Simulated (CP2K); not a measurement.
# BLYP-D3(BJ)/DZVP-MOLOPT-SR-GTH (core potential) run of C2H3AlF2 (SMILES C=[CH][Al]([F])[F])

What is the energy change on altering one bond length of C2H3AlF2 at BLYP-D3(BJ)/DZVP-MOLOPT-SR-GTH (core potential)? 

The results are computed with CP2K 2026.2.

2 further runs of the same task are left out: 1 that didn't finish, 1 set aside as unsound or not needed.

## Step 1: The system as given

The species is C2H3AlF2 (8 atoms), meant as a singlet with charge 0. As SMILES, `C=[CH][Al]([F])[F]`. The coordinates come from a PBE0-D4/def2-TZVP relaxation.

Bond lengths: C1–C2 1.335 Å, C2–Al3 1.916 Å, Al3–F4 1.642 Å, Al3–F5 1.643 Å, C1–H6 1.087 Å, C1–H7 1.088 Å, C2–H8 1.089 Å. Angles: C1–C2–Al3 120.5°, C2–Al3–F4 122.8°, C2–Al3–F5 119.7°, F4–Al3–F5 117.5°, C1–C2–H8 117.7°, Al3–C2–H8 121.8°, C2–C1–H6 122.1°, C2–C1–H7 122.3°, H6–C1–H7 115.6°.

## Step 2: A single-point energy at BLYP-D3(BJ)/DZVP-MOLOPT-SR-GTH (core potential)

The input, molecule.xyz:

```xyz
8

C      0.445300     0.001300     1.323800
C     -0.228200    -0.569400     0.322600
Al    -0.280600     0.251400    -1.407900
F     -1.090500    -0.401900    -2.677800
F      0.509600     1.669800    -1.660300
H      0.981300     0.938700     1.198400
H      0.494600    -0.438800     2.317600
H     -0.739400    -1.508200     0.528100
```

The input, molecule.inp:

```
&GLOBAL
    PROJECT molecule
    RUN_TYPE ENERGY
    PRINT_LEVEL MEDIUM
&END

&FORCE_EVAL
    METHOD QUICKSTEP
    &DFT
        BASIS_SET_FILE_NAME BASIS_MOLOPT
        POTENTIAL_FILE_NAME GTH_POTENTIALS
        CHARGE 0
        MULTIPLICITY 1
        &QS
            METHOD GPW
            EPS_DEFAULT 1.0E-10
        &END
        &MGRID
            CUTOFF 400
            REL_CUTOFF 50
            NGRIDS 4
        &END
        &POISSON
            PERIODIC NONE
            POISSON_SOLVER MULTIPOLE
        &END
        &SCF
            SCF_GUESS ATOMIC
            EPS_SCF 1.0E-06
            MAX_SCF 40
            &OT ON
                MINIMIZER DIIS
                PRECONDITIONER FULL_ALL
            &END
            &OUTER_SCF
                EPS_SCF 1.0E-06
                MAX_SCF 10
            &END
        &END
        &XC
            &XC_FUNCTIONAL BLYP
            &END
            &VDW_POTENTIAL
                POTENTIAL_TYPE PAIR_POTENTIAL
                &PAIR_POTENTIAL
                    TYPE DFTD3(BJ)
                    PARAMETER_FILE_NAME dftd3.dat
                    REFERENCE_FUNCTIONAL BLYP
                    R_CUTOFF 15
                &END
            &END
        &END
        &PRINT
            &MOMENTS
                PERIODIC F
                REFERENCE COM
                MAX_MOMENT 1
            &END
            &MO_CUBES
                NLUMO 3
                NHOMO -1
                WRITE_CUBE F
            &END
            &HIRSHFELD OFF
            &END
        &END
    &END
    &SUBSYS
        &CELL
            ABC [angstrom] 9.1 10.2 12
            PERIODIC NONE
        &END
        &TOPOLOGY
            COORD_FILE_NAME molecule.xyz
            COORD_FILE_FORMAT XYZ
            &CENTER_COORDINATES
            &END
        &END
        &KIND C
            BASIS_SET DZVP-MOLOPT-SR-GTH-q4
            POTENTIAL GTH-BLYP-q4
        &END
        &KIND Al
            BASIS_SET DZVP-MOLOPT-SR-GTH-q3
            POTENTIAL GTH-BLYP-q3
        &END
        &KIND F
            BASIS_SET DZVP-MOLOPT-SR-GTH-q7
            POTENTIAL GTH-BLYP-q7
        &END
        &KIND H
            BASIS_SET DZVP-MOLOPT-SR-GTH-q1
            POTENTIAL GTH-BLYP-q1
        &END
    &END
&END
```

Started as:

```bash
$ OMP_NUM_THREADS=1 cp2k.psmp -i molecule.inp -o molecule.out
```

The program printed:

```text
CP2K| version string:                                       CP2K version 2026.2
[...]
 GLOBAL| Method name                                                        CP2K
[...]
 GLOBAL| Run type                                                         ENERGY
[...]
 DFT| Spin restricted Kohn-Sham (RKS) calculation                            RKS
 DFT| Multiplicity                                                             1
[...]
 DFT| Charge                                                                   0
[...]
 FUNCTIONAL| BECKE88:
 FUNCTIONAL| LYP:
[...]
 QS| Method:                                                                 GPW
[...]
 QS| Density cutoff [a.u.]:                                                200.0
[...]
 QS| Relative density cutoff [a.u.]:                                        25.0
[...]
                             - Atoms:                                          8
[...]
                             - Spherical basis functions:                     80
[...]
 Number of electrons:                                                         28
[...]
     1 OT DIIS     0.15E+00    1.2     0.19580423       -61.2537495037 -6.13E+01
[...]
    34 OT DIIS     0.15E+00    1.3     0.00000078       -63.7674540984 -8.12E-11
  *** SCF run converged in    34 steps ***
[...]
  Overlap energy of the core charge distribution:               0.00000181444506
  Self energy of the core charge distribution:               -165.85546555547054
  Core Hamiltonian energy:                                     47.53537543583700
  Hartree energy:                                              69.23260397574425
  Exchange-correlation energy:                                -14.66918009552971
  Dispersion energy:                                           -0.01078967346904
  Total energy:                                               -63.76745409844299
[...]
                     Mulliken Population Analysis
 #  Atom  Element  Kind  Atomic population                           Net charge
       1     C        1          4.071286                             -0.071286
       2     C        1          4.136341                             -0.136341
       3     Al       2          2.078089                              0.921911
       4     F        3          7.427173                             -0.427173
       5     F        3          7.430142                             -0.430142
       6     H        4          0.954413                              0.045587
       7     H        4          0.950134                              0.049866
       8     H        4          0.952422                              0.047578
 # Total charge                             28.000000                  0.000000
[...]
  Dipole moment [Debye]
    X=  0.1976646E+00 Y= -0.8727643E+00 Z=  0.2275345E+01  Total=      2.4449912
[...]
 HOMO - LUMO gap [eV] :    5.152372
 ENERGY| Total FORCE_EVAL ( QS ) energy [hartree]            -63.767454098442990
[...]
```

Run time: 46 s. Hardware: 1 thread of Arm Neoverse V1, shared host; peak memory 0.93 GiB.

## Step 3: The distorted shape

The input, molecule.xyz:

```xyz
8

C      0.177309    -0.467385     1.386498
C     -0.496191    -1.038085     0.385298
Al    -0.548591    -0.217285    -1.345202
F     -1.358491    -0.870585    -2.615102
F      0.241609     1.201115    -1.597602
H      0.981300     0.938700     1.198400
H      0.226609    -0.907485     2.380298
H     -1.007391    -1.976885     0.590798
```

The input, calc.inp:

```
&FORCE_EVAL
  METHOD QUICKSTEP
  &DFT
    BASIS_SET_FILE_NAME BASIS_MOLOPT
    POTENTIAL_FILE_NAME GTH_POTENTIALS
    CHARGE 0
    MULTIPLICITY 1
    ! Quickstep
    &QS
      METHOD GPW
      EPS_DEFAULT 1.0E-10
    &END QS
    &MGRID
      CUTOFF 400
      REL_CUTOFF 50
      NGRIDS 4
    &END MGRID
    &POISSON
      PERIODIC NONE
      POISSON_SOLVER MULTIPOLE
    &END POISSON
    ! SCF settings
    &SCF
      SCF_GUESS ATOMIC
      EPS_SCF 1.0E-06
      MAX_SCF 150
      ADDED_MOS 10
      &DIAGONALIZATION
        ALGORITHM STANDARD
      &END DIAGONALIZATION
      &MIXING
        METHOD BROYDEN_MIXING
        ALPHA 0.3
        NBUFFER 4
      &END MIXING
    &END SCF
    &XC
      &XC_FUNCTIONAL BLYP
      &END XC_FUNCTIONAL
      &VDW_POTENTIAL
        POTENTIAL_TYPE PAIR_POTENTIAL
        &PAIR_POTENTIAL
          TYPE DFTD3(BJ)
          PARAMETER_FILE_NAME dftd3.dat
          REFERENCE_FUNCTIONAL BLYP
          R_CUTOFF 15
        &END PAIR_POTENTIAL
      &END VDW_POTENTIAL
    &END XC
    ! extra output
    &PRINT
      &MOMENTS
        PERIODIC F
        REFERENCE COM
        MAX_MOMENT 1
      &END MOMENTS
      &MO ON
        ENERGIES T
        OCCUPATION_NUMBERS T
        NDIGITS 6
        &EACH
          QS_SCF 0
        &END EACH
        ADD_LAST NUMERIC
      &END MO
      &HIRSHFELD OFF
      &END HIRSHFELD
    &END PRINT
  &END DFT
  ! structure
  &SUBSYS
    &CELL
      ABC [angstrom] 9.3 10.2 12
      PERIODIC NONE
    &END CELL
    &TOPOLOGY
      COORD_FILE_NAME molecule.xyz
      COORD_FILE_FORMAT XYZ
      &CENTER_COORDINATES
      &END CENTER_COORDINATES
    &END TOPOLOGY
    &KIND C
      BASIS_SET DZVP-MOLOPT-SR-GTH-q4
      POTENTIAL GTH-BLYP-q4
    &END KIND
    &KIND Al
      BASIS_SET DZVP-MOLOPT-SR-GTH-q3
      POTENTIAL GTH-BLYP-q3
    &END KIND
    &KIND F
      BASIS_SET DZVP-MOLOPT-SR-GTH-q7
      POTENTIAL GTH-BLYP-q7
    &END KIND
    &KIND H
      BASIS_SET DZVP-MOLOPT-SR-GTH-q1
      POTENTIAL GTH-BLYP-q1
    &END KIND
  &END SUBSYS
&END FORCE_EVAL

&GLOBAL
  PROJECT_NAME calc
  RUN_TYPE ENERGY
  PRINT_LEVEL MEDIUM
&END GLOBAL
```

Started as:

```bash
$ OMP_NUM_THREADS=1 cp2k.psmp calc.inp > calc.out
```

The program printed, shortened:

```text
CP2K| version string:                                       CP2K version 2026.2
[...]
 GLOBAL| Method name                                                        CP2K
[...]
 GLOBAL| Run type                                                         ENERGY
[...]
 DFT| Spin restricted Kohn-Sham (RKS) calculation                            RKS
 DFT| Multiplicity                                                             1
[...]
 DFT| Charge                                                                   0
[...]
 FUNCTIONAL| BECKE88:
 FUNCTIONAL| LYP:
[...]
 QS| Method:                                                                 GPW
[...]
 QS| Density cutoff [a.u.]:                                                200.0
[...]
 QS| Relative density cutoff [a.u.]:                                        25.0
[...]
                             - Atoms:                                          8
[...]
                             - Spherical basis functions:                     80
[...]
 Number of electrons:                                                         28
[...]
     1 NoMix/Diag. 0.30E+00    1.2     1.30253365       -62.9026305023 -6.29E+01
[...]
    40 Broy./Diag. 0.30E+00    1.5     0.00000092       -63.6895961461 -3.97E-06
  *** SCF run converged in    40 steps ***
[...]
  Overlap energy of the core charge distribution:               0.00000148419161
  Self energy of the core charge distribution:               -165.85546555547054
  Core Hamiltonian energy:                                     47.25864940562676
  Hartree energy:                                              69.47336583242765
  Exchange-correlation energy:                                -14.55446284738471
  Dispersion energy:                                           -0.01168446553508
  Total energy:                                               -63.68959614614432
[...]
                     Mulliken Population Analysis
 #  Atom  Element  Kind  Atomic population                           Net charge
       1     C        1          4.139623                             -0.139623
       2     C        1          4.162775                             -0.162775
       3     Al       2          2.107617                              0.892383
[...]
  Dipole moment [Debye]
    X=  0.1578580E+00 Y= -0.8906373E+00 Z=  0.2208790E+01  Total=      2.3868191
 ENERGY| Total FORCE_EVAL ( QS ) energy [hartree]            -63.689596146144318
[...]
```

Wall time 59 s (1 thread of Arm Neoverse V1, shared host); peak memory 1.4 GiB.

## Step 4: What came out

Level: BLYP-D3(BJ)/DZVP-MOLOPT-SR-GTH (core potential).

| quantity | value |
| --- | --- |
| first shape: total energy | -63.76745 Eh |
| first shape: dipole moment | 2.44 D |
| first shape: HOMO energy | -7.08 eV |
| first shape: LUMO energy | -1.93 eV |
| first shape: HOMO–LUMO gap | 5.15 eV |
| first shape: dispersion energy | -28.33 kJ/mol |
| distorted shape: total energy | -63.68960 Eh |
| distorted shape: dipole moment | 2.39 D |
| distorted shape: HOMO energy | -7.05 eV |
| distorted shape: LUMO energy | -1.88 eV |
| distorted shape: HOMO–LUMO gap | 5.17 eV |
| distorted shape: dispersion energy | -30.68 kJ/mol |
| energy change with the C1–H6 bond stretched from 1.087 to 1.631 Å | 2.119 eV |

**Reading.** With the C1–H6 bond stretched from 1.087 to 1.631 Å the energy rises by 2.12 eV (204 kJ/mol). The first shape isn't relaxed at this level, so the change isn't measured from a minimum.
